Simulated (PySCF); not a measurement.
# One shape, several levels: C4H6F8O3Ru (SMILES [OH2]->[Ru]12(<-[OH2])(<-[OH2])(<-[C](F)(F)=[C]->1(F)F)<-[C](F)(F)=[C]->2(F)F)

Aim: a comparison of 4 runs (HF/STO-3G, HF/3-21G, HF/def2-SVP, PBE0/def2-SVP) of C4H6F8O3Ru. Input form: a Python script.

The calculation is run with PySCF 2.14.0.

1 further run of the same task is left out (set aside as unsound or not needed).

## 1. The molecule

C4H6F8O3Ru: 22 atoms, total charge 0, spin state singlet. SMILES: `[OH2]->[Ru]12(<-[OH2])(<-[OH2])(<-[C](F)(F)=[C]->1(F)F)<-[C](F)(F)=[C]->2(F)F`. The shape comes from GFN2-xTB, which is rough for such elements, and wasn't checked as a minimum. This is one conformer, not always the lowest.

Some bond lengths: Ru1–O2 2.260 Å, Ru1–O5 2.215 Å, Ru1–O8 2.401 Å, Ru1–C11 2.003 Å, C11–F12 1.362 Å, C11–F13 1.342 Å, Ru1–C14 1.989 Å, C11–C14 1.436 Å, C14–F15 1.372 Å, C14–F16 1.368 Å, Ru1–C17 2.003 Å, C17–F18 1.342 Å, C17–F19 1.362 Å, Ru1–C20 1.989 Å, C17–C20 1.436 Å, C20–F21 1.368 Å. Some angles: O2–Ru1–O5 178.0°, O2–Ru1–O8 89.0°, O2–Ru1–C11 90.3°, O2–Ru1–C14 90.3°, O2–Ru1–C17 90.3°, O2–Ru1–C20 90.3°, O5–Ru1–O8 89.0°, O5–Ru1–C11 91.1°, O5–Ru1–C14 89.7°, O5–Ru1–C17 91.1°.

## 2. Energy and gradient at HF/STO-3G (run 1)

File run.py:

```python
import pyscf.grad
from pyscf import gto

mol = gto.M(
    atom='''
Ru  -0.007920   0.080350  -0.032230
O    0.198890  -1.951800  -0.998540
H   -0.523020  -2.542400  -0.734650
H    1.024970  -2.384980  -0.735290
O   -0.212350   2.104720   0.843930
H   -1.048450   2.535600   0.616220
H    0.514720   2.696850   0.604590
O   -0.087470   1.066280  -2.219920
H   -0.822080   0.639160  -2.674640
H    0.723310   0.791710  -2.662790
C    1.521320  -0.336040   1.192180
F    1.784850  -1.661230   1.363620
F    1.618360   0.301870   2.368950
C    1.969930   0.286690  -0.021380
F    2.729500  -0.465070  -0.882310
F    2.519860   1.537070   0.057320
C   -1.443160  -0.627870   1.171550
F   -1.678420  -0.022360   2.346170
F   -1.446650  -1.979110   1.341260
C   -1.988160  -0.102050  -0.048540
F   -2.771590   1.017690   0.023020
F   -2.576440  -0.985070  -0.918530
''',
    charge=0,
    basis='sto-3g',
    max_memory=9920,
    verbose=3,
)

mf = mol.RHF()
mf.conv_tol = 1e-10
mf.kernel()
if not mf.converged:
    mf = mf.newton().run(mf.mo_coeff, mf.mo_occ)

e_final = mf.e_tot
print('E = %.10f Eh' % e_final)
grad = mf.Gradients().kernel()
dip = mf.dip_moment()
pop, q = mf.mulliken_pop()
```

Launch:

```
$ OMP_NUM_THREADS=8 python run.py
```

The program printed:

```text
converged SCF energy = -5556.62064999685
[... 9 lines left out ...]
Dipole moment(X, Y, Z, Debye): -0.09987,  1.48041, -6.55000
[... 92 lines left out ...]
pop of  18 F 2py          1.33903
pop of  18 F 2pz          1.94180
pop of  19 C 1s           1.99256
pop of  19 C 2s           1.19670
pop of  19 C 2px          1.06318
pop of  19 C 2py          0.77869
pop of  19 C 2pz          0.96221
pop of  20 F 1s           1.99906
pop of  20 F 2s           1.94115
pop of  20 F 2px          1.74492
pop of  20 F 2py          1.54017
pop of  20 F 2pz          1.96458
pop of  21 F 1s           1.99907
pop of  21 F 2s           1.94197
pop of  21 F 2px          1.83777
pop of  21 F 2py          1.70273
pop of  21 F 2pz          1.71079
 ** Mulliken atomic charges  **
charge of    0Ru =      0.71246
charge of    1O =     -0.33000
charge of    2H =      0.26993
charge of    3H =      0.26979
charge of    4O =     -0.31833
charge of    5H =      0.26695
charge of    6H =      0.26660
charge of    7O =     -0.32657
charge of    8H =      0.25625
charge of    9H =      0.25622
charge of   10C =      0.06489
charge of   11F =     -0.18469
charge of   12F =     -0.16607
charge of   13C =      0.00664
charge of   14F =     -0.19254
charge of   15F =     -0.18963
charge of   16C =      0.06462
charge of   17F =     -0.16630
charge of   18F =     -0.18467
charge of   19C =      0.00667
charge of   20F =     -0.18988
charge of   21F =     -0.19233
```

It took 16 s on 8 threads of Arm Neoverse V1, shared host; peak memory 0.26 GiB.

## 3. Energy and gradient at HF/3-21G (run 2)

File job.py:

```python
# [OH2]->[Ru]12(<-[OH2])(<-[OH2])(<-[C](F)(F)=[C]->1(F)F)<-[C](F)(F)=[C]->2(F)F
from pyscf import gto

mol = gto.Mole()
mol.atom = '''
Ru    -0.014967     0.151839    -0.060906
O      0.375848    -3.688367    -1.886967
H     -0.988365    -4.804440    -1.388287
H      1.936913    -4.506959    -1.389497
O     -0.401283     3.977344     1.594797
H     -1.981283     4.791590     1.164487
H      0.972680     5.096308     1.142510
O     -0.165294     2.014977    -4.195041
H     -1.553506     1.207837    -5.054337
H      1.366858     1.496115    -5.031944
C      2.874878    -0.635024     2.252894
F      3.372878    -3.139270     2.576868
F      3.058257     0.570452     4.476667
C      3.722628     0.541766    -0.040402
F      5.158007    -0.878855    -1.667324
F      4.761845     2.904641     0.108319
C     -2.727177    -1.186502     2.213909
F     -3.171754    -0.042254     4.433619
F     -2.733772    -3.739976     2.534614
C     -3.757078    -0.192847    -0.091727
F     -5.237546     1.923155     0.043501
F     -4.868766    -1.861513    -1.735770
'''
mol.verbose = 4
mol.unit = 'bohr'
mol.max_memory = 9920
mol.basis = '3-21g'
mol.build()

mf = mol.RHF()
mf.conv_tol = 1e-10
mf.kernel()
if not mf.converged:
    mf = mf.newton().run(mf.mo_coeff, mf.mo_occ)

e_final = mf.e_tot
print('E = %.10f Eh' % e_final)
grad = mf.nuc_grad_method().kernel()
mf.analyze()
```

Launch:

```
$ OMP_NUM_THREADS=8 python job.py
```

The program printed:

```text
PySCF version 2.14.0

[... 118 lines left out ...]
MO #7   energy= -26.1870297566426  occ= 2
[... 15 lines left out ...]
MO #23  energy= -11.4965822676225  occ= 2
[... 15 lines left out ...]
MO #39  energy= -1.59322049064175  occ= 2
[... 15 lines left out ...]
MO #55  energy= -0.759204938253544 occ= 2
[... 15 lines left out ...]
MO #71  energy= -0.626000450097837 occ= 2
[... 15 lines left out ...]
MO #87  energy= 0.0977735647790965 occ= 0
[... 15 lines left out ...]
MO #103 energy= 0.452399814394089  occ= 0
[... 15 lines left out ...]
MO #119 energy= 1.02035868469838   occ= 0
[... 15 lines left out ...]
MO #135 energy= 1.76305902806977   occ= 0
[... 15 lines left out ...]
MO #151 energy= 2.26993273093254   occ= 0
[... 15 lines left out ...]
MO #167 energy= 2.51376330405772   occ= 0
[... 15 lines left out ...]
MO #183 energy= 4.38785276414421   occ= 0
[... 169 lines left out ...]
pop of  20 F 3s           0.00275
pop of  20 F 2px          1.80902
pop of  20 F 2py          1.67912
pop of  20 F 2pz          1.95721
pop of  20 F 3px          0.00089
pop of  20 F 3py          0.00059
pop of  20 F 3pz          0.00129
pop of  21 F 1s           1.99984
pop of  21 F 2s           1.84638
pop of  21 F 3s           0.00278
pop of  21 F 2px          1.87067
pop of  21 F 2py          1.78076
pop of  21 F 2pz          1.79668
pop of  21 F 3px          0.00094
pop of  21 F 3py          0.00062
pop of  21 F 3pz          0.00124
 ** Mulliken atomic charges  **
charge of    0Ru =      0.66589
charge of    1O =     -0.55735
charge of    2H =      0.33908
charge of    3H =      0.33897
charge of    4O =     -0.54176
charge of    5H =      0.33903
charge of    6H =      0.33901
charge of    7O =     -0.55542
charge of    8H =      0.32875
charge of    9H =      0.32867
charge of   10C =      0.36615
charge of   11F =     -0.28947
charge of   12F =     -0.26120
charge of   13C =      0.26744
charge of   14F =     -0.30021
charge of   15F =     -0.29468
charge of   16C =      0.36566
charge of   17F =     -0.26159
charge of   18F =     -0.28932
charge of   19C =      0.26726
charge of   20F =     -0.29499
charge of   21F =     -0.29993
Dipole moment(X, Y, Z, Debye): -0.06393,  1.07713, -6.03677
```

It took 12 s on 8 threads of Arm Neoverse V1, shared host; peak memory 1.2 GiB.

Run 3 isn't shown in full; the table further down has it.

## 4. Energy and forces at PBE0/def2-SVP (core potential) (run 4)

File calc.py:

```python
import pyscf.grad
from pyscf import gto, dft

mol = gto.M(
    atom=[
    ('Ru', (-0.007920, 0.080350, -0.032230)),
    ('O', (0.198890, -1.951800, -0.998540)),
    ('H', (-0.523020, -2.542400, -0.734650)),
    ('H', (1.024970, -2.384980, -0.735290)),
    ('O', (-0.212350, 2.104720, 0.843930)),
    ('H', (-1.048450, 2.535600, 0.616220)),
    ('H', (0.514720, 2.696850, 0.604590)),
    ('O', (-0.087470, 1.066280, -2.219920)),
    ('H', (-0.822080, 0.639160, -2.674640)),
    ('H', (0.723310, 0.791710, -2.662790)),
    ('C', (1.521320, -0.336040, 1.192180)),
    ('F', (1.784850, -1.661230, 1.363620)),
    ('F', (1.618360, 0.301870, 2.368950)),
    ('C', (1.969930, 0.286690, -0.021380)),
    ('F', (2.729500, -0.465070, -0.882310)),
    ('F', (2.519860, 1.537070, 0.057320)),
    ('C', (-1.443160, -0.627870, 1.171550)),
    ('F', (-1.678420, -0.022360, 2.346170)),
    ('F', (-1.446650, -1.979110, 1.341260)),
    ('C', (-1.988160, -0.102050, -0.048540)),
    ('F', (-2.771590, 1.017690, 0.023020)),
    ('F', (-2.576440, -0.985070, -0.918530)),
],
    max_memory=9920,
    verbose=4,
    ecp={'Ru': 'def2-svp'},
    basis='def2-svp',
    spin=0,
)

mf = dft.RKS(mol)
mf.xc = 'pbe0'
mf.grids.level = 5
mf.conv_tol = 1e-10
mf.kernel()
if not mf.converged:
    mf = mf.newton().run(mf.mo_coeff, mf.mo_occ)

e_tot = mf.e_tot
print(f'total energy: {e_tot:.8f} hartree')
grad = mf.Gradients().kernel()
dip = mf.dip_moment()
pop, q = mf.mulliken_pop()
```

Launch:

```
$ OMP_NUM_THREADS=8 python calc.py
```

The program printed:

```text
PySCF version 2.14.0

[... 99 lines left out ...]
converged SCF energy = -1273.24075054373
total energy: -1273.24075054 hartree
[... 12 lines left out ...]
Dipole moment(X, Y, Z, Debye): -0.07697,  1.15752, -5.20316
[... 255 lines left out ...]
pop of  20 F 3dz^2        0.00101
pop of  20 F 3dxz         0.00059
pop of  20 F 3dx2-y2      0.00190
pop of  21 F 1s           1.98963
pop of  21 F 2s           1.13432
pop of  21 F 3s           0.79160
pop of  21 F 2px          1.14693
pop of  21 F 2py          1.09010
pop of  21 F 2pz          1.09940
pop of  21 F 3px          0.67652
pop of  21 F 3py          0.64148
pop of  21 F 3pz          0.65087
pop of  21 F 3dxy         0.00149
pop of  21 F 3dyz         0.00219
pop of  21 F 3dz^2        0.00143
pop of  21 F 3dxz         0.00132
pop of  21 F 3dx2-y2      0.00094
 ** Mulliken atomic charges  **
charge of    0Ru =     -0.53043
charge of    1O =     -0.21171
charge of    2H =      0.22369
charge of    3H =      0.22352
charge of    4O =     -0.19842
charge of    5H =      0.22658
charge of    6H =      0.22692
charge of    7O =     -0.21245
charge of    8H =      0.21546
charge of    9H =      0.21536
charge of   10C =      0.40273
charge of   11F =     -0.21802
charge of   12F =     -0.18273
charge of   13C =      0.36390
charge of   14F =     -0.22863
charge of   15F =     -0.22613
charge of   16C =      0.40189
charge of   17F =     -0.18314
charge of   18F =     -0.21793
charge of   19C =      0.36429
charge of   20F =     -0.22654
charge of   21F =     -0.22822
```

Wall time 2 min (8 threads of Arm Neoverse V1, shared host); peak memory 7.3 GiB.

## 5. Overview of the runs

```tsv
run	level	core potential	integration grid	energy (Eh)	dipole moment (D)	HOMO energy (eV)	LUMO energy (eV)	wall time
1	HF/STO-3G	–	–	-5556.620650	6.72	-5.59	7.63	16 s
2	HF/3-21G	–	–	-5589.200296	6.13	-9.27	1.96	12 s
3	HF/def2-SVP (core potential)	def2-svp	–	-1268.104358	5.94	-9.85	2.45	38 s
4	PBE0/def2-SVP (core potential)	def2-svp	5	-1273.240751	5.33	-6.10	-0.97	2 min
```

## 6. Outcome

```
                       quantity           value
            run 4: total energy  -1273.24075 Eh
           run 4: dipole moment          5.33 D
             run 4: HOMO energy        -6.10 eV
             run 4: LUMO energy        -0.97 eV
           run 4: HOMO–LUMO gap         5.13 eV
run 4: largest force on an atom      1.583 eV/Å
```

**Reading.** The dipole moment (its size) runs from 5.33 D (PBE0/def2-SVP) to 6.72 D (HF/STO-3G). The two ends differ in method and basis and core potential. The HOMO–LUMO gap runs from 5.13 eV (PBE0/def2-SVP) to 13.22 eV (HF/STO-3G). Some runs of one species differ in core potentials or relativity; totals across that change don't compare. In run 1 the basis is minimal, so the values are rough. In runs 1, 2 relativity is left out where basis or elements ask for it. All runs together took 3.1 min, the longest 2 min.
